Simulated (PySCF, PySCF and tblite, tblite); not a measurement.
# C6H9NO: a path driven as rotation about a bond, and NMR exchange, part 2 of 2

PySCF and tblite. Atoms count from 0. The steps go on from the part before.

## (10) Kinetics and line shapes

Job settings and geometry (Å):

```
{"job": {"smiles": "C=CC(=O)N(C)C=C", "charge": 0, "mult": 1, "motion": "rotation", "what": "enamine", "atoms": [6, 4], "drives": [{"terms": [["t", [7, 6, 4, 2], 0.25], ["t", [7, 6, 4, 5], 0.25], ["t", [14, 6, 4, 2], 0.25], ["t", [14, 6, 4, 5], 0.25]], "by": 180, "n": 12}], "flip": [6, 4], "study": "path", "level": {"kind": "nmr", "xc": "PBE0", "basis": "pcSseg-1", "solvent": "chloroform"}, "fields": [60, 270, 400], "first": 1, "seed": 406, "kind": "path"}, "charge": 0, "multiplicity": 1}
C      2.828024    -1.063913     0.386442
C      1.610011    -1.012923    -0.127785
C      0.982261     0.283534    -0.499453
O      1.619443     1.172468    -1.032194
N     -0.361987     0.413660    -0.248706
C     -1.036529     1.590863    -0.753387
C     -1.075550    -0.472825     0.540573
C     -2.382909    -0.426266     0.766747
H      3.371751    -0.159159     0.602126
H      3.317522    -1.995748     0.614259
H      1.059289    -1.911964    -0.367641
H     -1.493626     2.147519     0.065886
H     -1.805711     1.306708    -1.473497
H     -0.291086     2.213398    -1.245387
H     -0.470691    -1.230692     1.015990
H     -3.034913     0.310033     0.334930
H     -2.842296    -1.152663     1.411187
```

Standard output:

```text
stationary points (kcal/mol above the start)
  n  kind          group   xTB      DFT    lowest mode
  0  minimum      C1       0.00     0.00      44.2
  1  saddle       C1       4.76     4.73    -106.8
  2  minimum      C1       1.40     2.99      71.4

GFN2-xTB energies: T/K, barrier G, reaction G (kcal/mol), k forward, k back (1/s)
 150.00     4.00     1.28   4.66e+06   3.43e+08
 200.00     4.02     1.27   1.68e+08    4.1e+09
 250.00     4.05     1.25   1.49e+09   1.85e+10
 298.15     4.10     1.23   6.18e+09   4.95e+10
 350.00     4.15     1.21   1.87e+10   1.06e+11
 400.00     4.22     1.18   4.15e+10   1.83e+11
 500.00     4.37     1.12   1.28e+11   3.97e+11

PBE0/pcSseg-1 + D3(BJ), IEF-PCM chloroform energies: T/K, barrier G, reaction G (kcal/mol), k forward, k back (1/s)
 150.00     3.97     2.87    5.1e+06   7.82e+10
 200.00     3.99     2.86    1.8e+08   2.41e+11
 250.00     4.03     2.84   1.57e+09   4.82e+11
 298.15     4.07     2.82   6.48e+09    7.6e+11
 350.00     4.12     2.80   1.94e+10   1.08e+12
 400.00     4.19     2.77   4.29e+10    1.4e+12
 500.00     4.34     2.71   1.32e+11   2.02e+12
```

Barriers by level (kcal/mol; entropies in cal/(mol K)). Zero-point and thermal terms come from xTB in every row. ΔG‡ leaves symmetry out; the rate counts one path; effective ΔG‡, where given, is the barrier that would give that rate by Eyring's equation alone:

```tsv
level	ΔE‡	with zero-point	ΔH‡	ΔS‡	ΔG‡ (298 K)	ΔE of reaction	k at 298 K (1/s)	effective ΔG‡
GFN2-xTB	4.76	3.96	3.72	-1.3	4.10	1.40	6.2e+09	4.10
PBE0/pcSseg-1 + D3(BJ), IEF-PCM chloroform	4.73	3.93	3.69	-1.3	4.07	2.99	6.5e+09	4.07
```

Sites that the driver pairs across this motion, and where their lines would merge (no couplings; faster rotations, inversion at nitrogen or exchange between molecules can average them sooner):

```tsv
nucleus	sites: shielding (ppm)	proton frequency (MHz)	spread (Hz)	coalescence (K)	lines at 298 K
$^{13}$C	C7: 91.2; C7 (end): 75.1	400	1619	not given	–
$^{17}$O	O3: -81.4; O3 (end): -71.2	400	555	not given	–
$^{13}$C	C5: 157.9; C5 (end): 152.6	400	537	not given	–
$^{1}$H	H16: 27.12; H16 (end): 26.42	400	279	not given	–
$^{13}$C	C0: 49.1; C0 (end): 51.7	400	258	not given	–
$^{1}$H	H14: 24.48; H14 (end): 25.10	400	248	not given	–
$^{15}$N	N4: 100.3; N4 (end): 106.0	400	231	not given	–
$^{13}$C	C6: 45.0; C6 (end): 43.2	400	186	not given	–
```

A dash: the driver gave no coalescence for this row (it judged the minor form too scarce).

Rows that set an atom against itself at the end compare its shielding in the two forms.

Lines of quadrupolar nuclei are broad, so their coalescence could hardly be seen.

## (11) Shieldings, start: PBE0/6-31++G**

Job settings and geometry (Å):

```
{"job": {"kind": "nmr", "xc": "PBE0", "basis": "6-31++G**", "pop": false}, "charge": 0, "multiplicity": 1}
C      2.828024    -1.063913     0.386442
C      1.610011    -1.012923    -0.127785
C      0.982261     0.283534    -0.499453
O      1.619443     1.172468    -1.032194
N     -0.361987     0.413660    -0.248706
C     -1.036529     1.590863    -0.753387
C     -1.075550    -0.472825     0.540573
C     -2.382909    -0.426266     0.766747
H      3.371751    -0.159159     0.602126
H      3.317522    -1.995748     0.614259
H      1.059289    -1.911964    -0.367641
H     -1.493626     2.147519     0.065886
H     -1.805711     1.306708    -1.473497
H     -0.291086     2.213398    -1.245387
H     -0.470691    -1.230692     1.015990
H     -3.034913     0.310033     0.334930
H     -2.842296    -1.152663     1.411187
```

Standard output:

```text
coarse grid: 14248 points
cycle   1  E = -363.4964917137  dE =  1.293e+00  |g| = 8.536e-01  |ddm| = 5.860e+00
cycle   2  E = -362.9162975212  dE =  5.802e-01  |g| = 1.891e+00  |ddm| = 6.934e+00
cycle   3  E = -363.6446850843  dE = -7.284e-01  |g| = 1.904e-01  |ddm| = 5.399e+00
cycle   4  E = -363.6529729017  dE = -8.288e-03  |g| = 7.382e-02  |ddm| = 6.417e-01
cycle   5  E = -363.6541853078  dE = -1.212e-03  |g| = 2.139e-02  |ddm| = 1.697e-01
cycle   6  E = -363.6543004338  dE = -1.151e-04  |g| = 5.824e-03  |ddm| = 6.588e-02
cycle   7  E = -363.6543076793  dE = -7.246e-06  |g| = 2.467e-03  |ddm| = 1.515e-02
final grid: 137800 points
cycle   8  E = -363.5851306529  dE = -3.205e-05  |g| = 1.304e-02  |ddm| = 1.719e-01
cycle   9  E = -363.5850329812  dE =  9.767e-05  |g| = 2.526e-02  |ddm| = 5.788e-02
cycle  10  E = -363.5851687338  dE = -1.358e-04  |g| = 3.156e-03  |ddm| = 4.617e-02
cycle  11  E = -363.5851709467  dE = -2.213e-06  |g| = 2.348e-04  |ddm| = 7.849e-03
cycle  12  E = -363.5851709572  dE = -1.055e-08  |g| = 1.279e-04  |ddm| = 9.667e-04
cycle  13  E = -363.5851709611  dE = -3.915e-09  |g| = 3.049e-05  |ddm| = 4.342e-04
cycle  14  E = -363.5851709613  dE = -1.978e-10  |g| = 1.503e-05  |ddm| = 1.094e-04
converged SCF energy = -363.5851709613

GIAO shielding tensors (ppm)
atom      isotropic    diamagn.    paramagn.     s11        s22        s33       span
  0 C       72.624     257.075    -184.450    -34.845     69.243    183.475    218.320
  1 C       69.015     261.454    -192.439    -38.255     79.525    165.774    204.029
  2 C       37.900     257.945    -220.045    -40.151     50.891    102.960    143.111
  3 O      -55.519     398.362    -453.881   -368.321   -134.045    335.811    704.132
  4 N      124.623     327.450    -202.827     43.541    145.690    184.638    141.097
  5 C      169.979     247.899     -77.920    144.949    171.421    193.568     48.619
  6 C       67.096     262.589    -195.494    -29.702     81.464    149.525    179.227
  7 C      110.683     252.219    -141.536     36.034    111.487    184.528    148.494
  8 H       25.245      30.297      -5.052     21.377     25.123     29.235      7.858
  9 H       25.811      27.355      -1.544     22.862     25.692     28.880      6.018
 10 H       24.896      30.056      -5.160     21.677     23.763     29.248      7.570
 11 H       29.521      31.720      -2.199     25.807     27.115     35.642      9.835
 12 H       29.295      31.327      -2.032     25.222     26.838     35.825     10.603
 13 H       26.621      30.748      -4.127     21.027     27.924     30.911      9.885
 14 H       24.516      37.523     -13.006     20.882     22.893     29.773      8.891
 15 H       27.361      32.070      -4.708     24.949     25.411     31.724      6.775
 16 H       27.398      29.419      -2.021     25.345     26.289     30.559      5.214
```

Wall time 32 s (1 thread of Intel Xeon Platinum 8488C, shared host); peak memory 0.98 GiB.

In short: HOMO -6.62 eV, LUMO -1.18 eV; dipole 2.52 D.

## (12) Single-point energy, saddle of leg 1: PBE0/6-31++G**

Job settings and geometry (Å):

```
{"job": {"kind": "sp", "xc": "PBE0", "basis": "6-31++G**", "pop": false}, "charge": 0, "multiplicity": 1}
C      2.675351    -1.314794    -0.026667
C      1.444837    -0.902978     0.238306
C      0.924833     0.352688    -0.356084
O      1.595663     1.074788    -1.071978
N     -0.367141     0.651154    -0.046020
C     -0.958312     1.875130    -0.541735
C     -1.199029    -0.129892     0.792160
C     -2.048243    -1.025579     0.323912
H      3.304295    -0.736408    -0.683975
H      3.087654    -2.217666     0.390324
H      0.781509    -1.453440     0.889744
H     -1.263346     2.515141     0.289587
H     -1.830927     1.655484    -1.159909
H     -0.203989     2.385172    -1.138868
H     -1.131110     0.091473     1.854244
H     -2.116331    -1.237173    -0.730022
H     -2.695715    -1.583101     0.976982
```

Standard output:

```text
coarse grid: 14248 points
cycle   1  E = -363.4925020235  dE =  1.268e+00  |g| = 8.422e-01  |ddm| = 5.636e+00
cycle   2  E = -362.8761889620  dE =  6.163e-01  |g| = 1.915e+00  |ddm| = 9.815e+00
cycle   3  E = -363.6371114216  dE = -7.609e-01  |g| = 1.917e-01  |ddm| = 8.507e+00
cycle   4  E = -363.6454713819  dE = -8.360e-03  |g| = 7.615e-02  |ddm| = 1.006e+00
cycle   5  E = -363.6467661120  dE = -1.295e-03  |g| = 2.142e-02  |ddm| = 2.040e-01
cycle   6  E = -363.6468602345  dE = -9.412e-05  |g| = 6.280e-03  |ddm| = 4.412e-02
cycle   7  E = -363.6468680702  dE = -7.836e-06  |g| = 1.984e-03  |ddm| = 1.536e-02
final grid: 137800 points
cycle   8  E = -363.5766689225  dE = -1.816e-05  |g| = 1.270e-02  |ddm| = 1.238e-01
cycle   9  E = -363.5765853775  dE =  8.354e-05  |g| = 2.399e-02  |ddm| = 7.240e-02
cycle  10  E = -363.5767035407  dE = -1.182e-04  |g| = 3.135e-03  |ddm| = 4.427e-02
cycle  11  E = -363.5767056976  dE = -2.157e-06  |g| = 5.432e-04  |ddm| = 9.314e-03
cycle  12  E = -363.5767057695  dE = -7.186e-08  |g| = 1.411e-04  |ddm| = 1.179e-03
cycle  13  E = -363.5767057747  dE = -5.279e-09  |g| = 3.499e-05  |ddm| = 4.295e-04
cycle  14  E = -363.5767057750  dE = -2.734e-10  |g| = 1.180e-05  |ddm| = 8.532e-05
converged SCF energy = -363.5767057750
```

It took 18 s on 1 thread of Intel Xeon Platinum 8488C, shared host; peak memory 0.64 GiB.

Key values: HOMO -7.13 eV, LUMO -1.08 eV; dipole 3.67 D.

## (13) Shieldings, end: PBE0/6-31++G**

Job settings and geometry (Å):

```
{"job": {"kind": "nmr", "xc": "PBE0", "basis": "6-31++G**", "pop": false}, "charge": 0, "multiplicity": 1}
C      2.334167    -1.525002    -0.223105
C      1.341800    -0.831882     0.314301
C      0.841619     0.406880    -0.326890
O      1.552524     1.106923    -1.024613
N     -0.444548     0.780879    -0.021394
C     -0.877601     2.111716    -0.399101
C     -1.413513    -0.030856     0.556529
C     -1.534024    -1.344380     0.418180
H      2.755367    -1.228678    -1.169792
H      2.748540    -2.399243     0.249502
H      0.901564    -1.104139     1.262756
H     -1.251848     2.647000     0.475786
H     -1.664657     2.063650    -1.154065
H     -0.018963     2.638154    -0.812157
H     -2.145474     0.528532     1.128408
H     -0.861945    -1.927561    -0.185976
H     -2.322597    -1.874205     0.920525
```

Standard output:

```text
coarse grid: 14248 points
cycle   1  E = -363.4931711007  dE =  1.288e+00  |g| = 8.459e-01  |ddm| = 4.959e+00
cycle   2  E = -362.9196117293  dE =  5.736e-01  |g| = 1.873e+00  |ddm| = 6.962e+00
cycle   3  E = -363.6397984108  dE = -7.202e-01  |g| = 1.886e-01  |ddm| = 5.298e+00
cycle   4  E = -363.6479808778  dE = -8.182e-03  |g| = 7.118e-02  |ddm| = 5.035e-01
cycle   5  E = -363.6491430293  dE = -1.162e-03  |g| = 1.871e-02  |ddm| = 1.426e-01
cycle   6  E = -363.6492289776  dE = -8.595e-05  |g| = 5.188e-03  |ddm| = 5.629e-02
cycle   7  E = -363.6492346078  dE = -5.630e-06  |g| = 2.163e-03  |ddm| = 1.304e-02
final grid: 137800 points
cycle   8  E = -363.5801598838  dE = -3.705e-05  |g| = 1.338e-02  |ddm| = 1.454e-01
cycle   9  E = -363.5800570030  dE =  1.029e-04  |g| = 2.599e-02  |ddm| = 5.478e-02
cycle  10  E = -363.5801995721  dE = -1.426e-04  |g| = 3.099e-03  |ddm| = 4.422e-02
cycle  11  E = -363.5802017153  dE = -2.143e-06  |g| = 3.886e-04  |ddm| = 9.370e-03
cycle  12  E = -363.5802017430  dE = -2.772e-08  |g| = 2.162e-04  |ddm| = 1.262e-03
cycle  13  E = -363.5802017553  dE = -1.229e-08  |g| = 3.855e-05  |ddm| = 5.823e-04
cycle  14  E = -363.5802017556  dE = -3.556e-10  |g| = 1.325e-05  |ddm| = 1.955e-04
converged SCF energy = -363.5802017556

GIAO shielding tensors (ppm)
atom      isotropic    diamagn.    paramagn.     s11        s22        s33       span
  0 C       74.534     255.773    -181.239    -33.036     71.930    184.709    217.745
  1 C       68.015     266.330    -198.315    -40.271     77.540    166.777    207.047
  2 C       38.884     254.922    -216.038    -40.896     49.098    108.450    149.347
  3 O      -48.031     397.125    -445.156   -354.490   -139.113    349.508    703.998
  4 N      130.569     329.300    -198.731     41.846    163.263    186.598    144.752
  5 C      164.770     245.351     -80.580    142.479    155.381    196.452     53.973
  6 C       65.718     255.921    -190.202    -35.226     91.151    141.230    176.456
  7 C       96.335     261.684    -165.349      6.596    103.607    178.803    172.208
  8 H       25.078      31.176      -6.098     21.354     24.905     28.974      7.621
  9 H       25.944      29.442      -3.499     22.974     25.675     29.182      6.208
 10 H       24.641      32.903      -8.262     20.378     23.314     30.232      9.854
 11 H       29.312      28.508       0.804     24.844     27.631     35.462     10.618
 12 H       29.315      29.576      -0.261     24.981     27.258     35.707     10.726
 13 H       26.839      29.302      -2.463     21.627     27.899     30.991      9.365
 14 H       25.186      30.741      -5.555     22.340     24.762     28.456      6.116
 15 H       26.809      33.957      -7.148     23.202     26.406     30.820      7.619
 16 H       26.696      30.306      -3.610     24.654     26.167     29.267      4.613
```

Run time: 32 s. Hardware: 1 thread of Intel Xeon Platinum 8488C, shared host; peak memory 0.97 GiB.

This run: HOMO -6.67 eV, LUMO -1.09 eV; dipole 3.02 D.

## (14) Second level: PBE0/6-31++G** + D3(BJ)

Job settings and geometry (Å):

```
{"job": {"smiles": "C=CC(=O)N(C)C=C", "charge": 0, "mult": 1, "motion": "rotation", "what": "enamine", "atoms": [6, 4], "drives": [{"terms": [["t", [7, 6, 4, 2], 0.25], ["t", [7, 6, 4, 5], 0.25], ["t", [14, 6, 4, 2], 0.25], ["t", [14, 6, 4, 5], 0.25]], "by": 180, "n": 12}], "flip": [6, 4], "study": "path", "level": {"kind": "nmr", "xc": "PBE0", "basis": "6-31++G**", "wide": true}, "fields": [60, 270, 400], "first": 1, "seed": 406, "kind": "pathvar"}, "charge": 0, "multiplicity": 1}
C      2.828024    -1.063913     0.386442
C      1.610011    -1.012923    -0.127785
C      0.982261     0.283534    -0.499453
O      1.619443     1.172468    -1.032194
N     -0.361987     0.413660    -0.248706
C     -1.036529     1.590863    -0.753387
C     -1.075550    -0.472825     0.540573
C     -2.382909    -0.426266     0.766747
H      3.371751    -0.159159     0.602126
H      3.317522    -1.995748     0.614259
H      1.059289    -1.911964    -0.367641
H     -1.493626     2.147519     0.065886
H     -1.805711     1.306708    -1.473497
H     -0.291086     2.213398    -1.245387
H     -0.470691    -1.230692     1.015990
H     -3.034913     0.310033     0.334930
H     -2.842296    -1.152663     1.411187
```

Standard output:

```text
stationary points (kcal/mol above the start)
  n  kind          group   xTB      DFT    lowest mode
  0  minimum      C1       0.00     0.00      44.2
  1  saddle       C1       4.76     5.27    -106.8
  2  minimum      C1       1.40     2.89      71.4

GFN2-xTB energies: T/K, barrier G, reaction G (kcal/mol), k forward, k back (1/s)
 150.00     4.00     1.28   4.66e+06   3.43e+08
 200.00     4.02     1.27   1.68e+08    4.1e+09
 250.00     4.05     1.25   1.49e+09   1.85e+10
 298.15     4.10     1.23   6.18e+09   4.95e+10
 350.00     4.15     1.21   1.87e+10   1.06e+11
 400.00     4.22     1.18   4.15e+10   1.83e+11
 500.00     4.37     1.12   1.28e+11   3.97e+11

PBE0/pcSseg-1 + D3(BJ), IEF-PCM chloroform energies: T/K, barrier G, reaction G (kcal/mol), k forward, k back (1/s)
 150.00     3.97     2.87    5.1e+06   7.82e+10
 200.00     3.99     2.86    1.8e+08   2.41e+11
 250.00     4.03     2.84   1.57e+09   4.82e+11
 298.15     4.07     2.82   6.48e+09    7.6e+11
 350.00     4.12     2.80   1.94e+10   1.08e+12
 400.00     4.19     2.77   4.29e+10    1.4e+12
 500.00     4.34     2.71   1.32e+11   2.02e+12

PBE0/6-31++G** + D3(BJ) energies: T/K, barrier G, reaction G (kcal/mol), k forward, k back (1/s)
 150.00     4.50     2.78   8.56e+05   9.47e+09
 200.00     4.53     2.76   4.72e+07   4.95e+10
 250.00     4.56     2.75   5.39e+08   1.36e+11
 298.15     4.60     2.73   2.64e+09   2.63e+11
 350.00     4.66     2.70   9.03e+09   4.39e+11
 400.00     4.72     2.68    2.2e+10   6.36e+11
 500.00     4.87     2.62   7.72e+10   1.07e+12
```

Barriers by level (kcal/mol; entropies in cal/(mol K)). Zero-point and thermal terms come from xTB in every row. ΔG‡ leaves symmetry out; the rate counts one path; effective ΔG‡, where given, is the barrier that would give that rate by Eyring's equation alone:

```tsv
level	ΔE‡	with zero-point	ΔH‡	ΔS‡	ΔG‡ (298 K)	ΔE of reaction	k at 298 K (1/s)	effective ΔG‡
GFN2-xTB	4.76	3.96	3.72	-1.3	4.10	1.40	6.2e+09	4.10
PBE0/pcSseg-1 + D3(BJ), IEF-PCM chloroform	4.73	3.93	3.69	-1.3	4.07	2.99	6.5e+09	4.07
PBE0/6-31++G** + D3(BJ)	5.27	4.46	4.23	-1.3	4.60	2.89	2.6e+09	4.60
```

## (15) Summary of results

This closing draws on all 2 parts.

| quantity | value |
| --- | --- |
| barrier (PBE0/pcSseg-1 + D3(BJ), IEF-PCM chloroform) | ΔE‡ 4.7, ΔG‡(298 K) 4.1 kcal/mol |
| barrier (GFN2-xTB) | ΔE‡ 4.8 kcal/mol |
| rate at 298 K | 6.5e+09 s⁻¹ |
| end of the path | 3.0 kcal/mol from the start |

In words: The barrier is 4.7 kcal/mol at the DFT level (xTB: 4.8); with thermal terms and the count of paths the DFT value gives a rate of 6.5e+09 s⁻¹ at 298 K. An error of 1.4 kcal/mol changes that rate tenfold. PBE0/6-31++G** + D3(BJ) moves the barrier from 4.7 to 5.3 kcal/mol.
